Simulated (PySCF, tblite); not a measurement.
# C5H10B2F2O: geometry, infrared bands and NMR shifts

Aim: predict the infrared bands and NMR shifts of C5H10B2F2O (`BC[C@@H]1[C@@H](B)[C@H]1OC(F)F`).

Programs: tblite 0.8.0 and PySCF 2.14.0, with density-fitted response routines of our own. Each step states its level of theory. These are calculated values for one molecule in the gas phase, unless marked as measured. Atoms are numbered from 0 throughout.

### 1 The starting structure

20 atoms, charge 0, multiplicity 1; geometry from: force field or distance geometry start.

Bonds of the start (Å): B0–C1 1.59, C1–C2 1.55, C2–C3 1.52, C3–B4 1.60, C3–C5 1.52, C5–O6 1.41, O6–C7 1.41, C7–F8 1.38, C7–F9 1.37, C5–C2 1.51, B0–H10 1.18, B0–H11 1.17, C1–H12 1.13, C1–H13 1.10, C2–H14 1.11, C3–H15 1.12, B4–H16 1.18, B4–H17 1.19, C5–H18 1.12, C7–H19 1.11.

### 2 Relaxing the molecule with GFN2-xTB

What the job is given:

```
{"job": {"kind": "relax", "xc": "GFN2-xTB", "basis": "xTB"}, "charge": 0, "multiplicity": 1}
B     -0.951100     2.355300    -0.916300
C     -1.610200     0.968600    -0.515000
C     -0.532900    -0.141600    -0.535900
C     -0.839600    -1.345400     0.331500
B     -0.339700    -2.736400    -0.281400
C      0.212500    -0.331300     0.766100
O      1.547500    -0.764500     0.589600
C      2.401800     0.361500     0.620900
F      2.482800     0.866000     1.902000
F      3.655100    -0.034700     0.222500
H     -0.988900     3.266300    -0.164200
H     -0.445700     2.481500    -1.968200
H     -2.074000     1.068200     0.510200
H     -2.399600     0.714800    -1.237400
H      0.043000    -0.302300    -1.467000
H     -1.806800    -1.311100     0.900700
H      0.419600    -3.413900     0.311200
H     -0.779700    -3.112500    -1.319800
H     -0.053300     0.270100     1.674500
H      2.054100     1.152500    -0.078000
```

The run is started by

```sh
OMP_NUM_THREADS=1 python probes_run.py task.json out
```

One launch serves the whole session: the jobs run in the order shown.

**Question.** This job is followed by: GFN2-xTB harmonic vibrations, gas phase; GIAO PBE0/pcSseg-1 NMR shielding, non-relativistic, gas phase. What will the session give for the following? strongest single infrared mode (GFN2-xTB); zero-point energy (GFN2-xTB); 13C shifts against TMS (PBE0/pcSseg-1); 1H shifts against TMS (PBE0/pcSseg-1, means over atoms taken as alike); 11B shifts against BF3·OEt2 (PBE0/pcSseg-1); 17O shifts against H2O (PBE0/pcSseg-1); 19F shifts against CFCl3 (PBE0/pcSseg-1).

As calculated:

| quantity | value |
| --- | --- |
| strongest single infrared mode (GFN2-xTB) | 1142 cm⁻¹, 335 km/mol |
| zero-point energy (GFN2-xTB) | 90.1 kcal/mol |
| 13C shifts against TMS (PBE0/pcSseg-1) | 126.8, 72.7, 40.3, 37.0, 36.7 ppm |
| 1H shifts against TMS (PBE0/pcSseg-1, means over atoms taken as alike) | 8.19, 7.66, 6.71, 3.94, 2.39, 2.04, 1.52, 1.34 ppm |
| 11B shifts against BF3·OEt2 (PBE0/pcSseg-1) | 92.1, 83.7 ppm |
| 17O shifts against H2O (PBE0/pcSseg-1) | 130.2 ppm |
| 19F shifts against CFCl3 (PBE0/pcSseg-1) | -96.0, -100.8 ppm |

**Reading.** Relaxing lowered the energy by 0.663 eV in 134 steps; the close pair that moved most is O6–C7, from 1.414 to 1.345 Å. All 54 modes are real, so the xTB geometry is a minimum. The strongest single mode, at 1142 cm⁻¹, moves mainly O6 and C7. GFN2-xTB is a fitted tight-binding method: band positions and strengths are rough. Its intensities can rank the bands wrongly.

Wall time with 20 atoms in the input: PBE0/pcSseg-1 NMR shielding in PySCF, 83 s, on one thread of Arm Neoverse N1. The hosts were shared with other jobs.
